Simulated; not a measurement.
**Ta2S3: a trial structure relaxed**

Where does this trial cell of Ta2S3 go when cell and atoms are let free?

Computed with an electronic-structure code (DFT PBE, scalar-relativistic, plane waves, PAW, unless a step's input says otherwise).

### Step 1. Starting point

The structure is tetragonal, space group P4/mmm (No. 123). The conventional cell has a = 4.135 Å, b = 4.135 Å, c = 7.509 Å, α = 90.00°, β = 90.00°, γ = 90.00°. Ta (site symmetry 4/mmm) is surrounded by 4 S at 2.92 Å. Around Ta (site symmetry 4/mmm) lie 4 S at 2.07 Å. Around S (site symmetry mmm) lie 2 Ta at 2.07 Å. Around S (site symmetry 4/mmm) lie 4 Ta at 2.92 Å.

As a file:

```xyz
5
Lattice="4.1347 0.0000 0.0000 0.0000 4.1347 0.0000 0.0000 0.0000 7.5090" Properties=species:S:1:pos:R:3 pbc="T T T"
Ta    2.0673    2.0673    0.0000
Ta    0.0000    0.0000    3.7545
S     2.0673    0.0000    3.7545
S     0.0000    2.0673    3.7545
S     0.0000    0.0000    0.0000
```

The cell is invented: random cell by space group and Wyckoff sites (P4/mmm, No. 123). Lengths come from tabulated atomic sizes and are only a guess.

### Step 2. Probe: one point on a coarse mesh

input.yaml reads:

```yaml
crystal:
  lattice:
    - [4.13467641, 0.0, 0.0]
    - [0.0, 4.13467641, 0.0]
    - [0.0, 0.0, 7.50896469]
  atoms:
    - { symbol: Ta, position: [0.5, 0.5, 0.0] }
    - { symbol: Ta, position: [0.0, 0.0, 0.5] }
    - { symbol: S, position: [0.5, 0.0, 0.5] }
    - { symbol: S, position: [0.0, 0.5, 0.5] }
    - { symbol: S, position: [0.0, 0.0, 0.0] }
basis:
  ecutwfc: 420
kpoints:
  mp_grid: { grid: [4, 4, 2] }
hamiltonian:
  xc: pbe
scf:
  occupations: { method: gaussian, width: 0.1 }
  lower_state_search: "off"
output:
  forces: true
  stress: true
  eigenvalues: true
```

Command:

```bash
$ dft run input.yaml --threads 1 --pin off --max-ram 2560MiB --backend cpu --events-out ev --progress --plain --runs-dir out
```

Output, cut to the lines that bear on the results:

```text
[...]
SCF converged after 8 iterations
Free energy (F): -22562.853138 eV
[...]
E sigma→0 (E₀):  -22562.832124 eV
Entropy (-TS):   -0.042027 eV (-8.405 meV/atom)
Fermi energy:    7.579191 eV
[...]
--- Forces (eV/Å), atoms counted from 1 ---
  atom   1  Ta     0.00000000     0.00000000     0.00000000
  atom   2  Ta    -0.00000000     0.00000000     0.00000000
  atom   3  S      0.00000000    -0.00000000     0.00000000
  atom   4  S      0.00000000     0.00000000     0.00000000
  atom   5  S     -0.00000000    -0.00000000     0.00000000
[...]
--- Stress (GPa, compression-positive) ---
       29.492704       0.000000       0.000000
        0.000000      29.492704       0.000000
        0.000000       0.000000      -4.564028
  P = ⅓ Tr σ = 18.1405 GPa (181.405 kbar)
--- Band table (eV; the first three rows and the last of 12) ---
[...]
```

It took 3 s on 1 thread of Arm Neoverse V2, shared host; peak memory 0.35 GiB.

The probe gives pressure 18.1 GPa, largest force 0.00 eV/Å, gap on this mesh none (metal). A cheap, loose relaxation comes first.

### Step 3. Spin check on a coarse mesh

input.yaml, as its differences from that of step 2:

```diff
@@ -6,4 +6,4 @@
   atoms:
-    - { symbol: Ta, position: [0.5, 0.5, 0.0] }
-    - { symbol: Ta, position: [0.0, 0.0, 0.5] }
+    - { symbol: Ta, position: [0.5, 0.5, 0.0], spin: 1.0 }
+    - { symbol: Ta, position: [0.0, 0.0, 0.5], spin: 1.0 }
     - { symbol: S, position: [0.5, 0.0, 0.5] }
@@ -24 +24,4 @@
   eigenvalues: true
+  populations: true
+magnetization:
+  spin_polarized: true
```

Command:

```bash
$ dft run input.yaml --threads 1 --pin off --max-ram 2560MiB --backend cpu --events-out ev --progress --plain --runs-dir out
```

Output, cut to the lines that bear on the results:

```text
[...]
SCF converged after 22 iterations
Magnetization: 2.4564 μB (23.2282 up, 20.7718 down)
Absolute magnetization: 3.3904 μB (∫|ρ↑−ρ↓|, with the PAW one-centre terms)
Spin contamination: 0.3904 ħ² per cell (⟨S²⟩ above its minimum at these occupations)
[...]
        0.000000      31.999558       0.000000
        0.000000       0.000000      -4.326952
  P = ⅓ Tr σ = 19.8907 GPa (198.907 kbar)
--- Band table (eV; the first three rows and the last of 24) ---
[...]
--- Löwdin populations: 5 sites ---
  site symbol       q [e]    m [muB]
     0     Ta     12.3487     2.9313
     1     Ta     12.8149    -0.4587
     2      S      6.0062     0.0265
     3      S      6.0062     0.0265
     4      S      6.5502    -0.0882
  spilling = 0.006222 (of n_electrons = 44.000000)
```

Wall time 12 s (1 thread of Arm Neoverse V2, shared host); peak memory 0.41 GiB.

Site by site:

| atom | moment in the atom's sphere (μB) | Löwdin electrons |
| --- | --- | --- |
| Ta1 | 1.89 | 12.35 |
| Ta2 | -0.13 | 12.81 |
| S3 | 0.01 | 6.01 |
| S4 | 0.01 | 6.01 |
| S5 | -0.04 | 6.55 |

The Löwdin counts miss 0.27 of the 44 electrons, which the atomic orbitals do not span, so they are no charges.

The same cell is solved with trial moments on Ta. The largest site moment that stays is 1.89 μB and the cell's total 2.46 μB. The workflow keeps spin only above 0.25 μB on a site, so spin is kept from here on.

(Continued in part 2 of 4.)
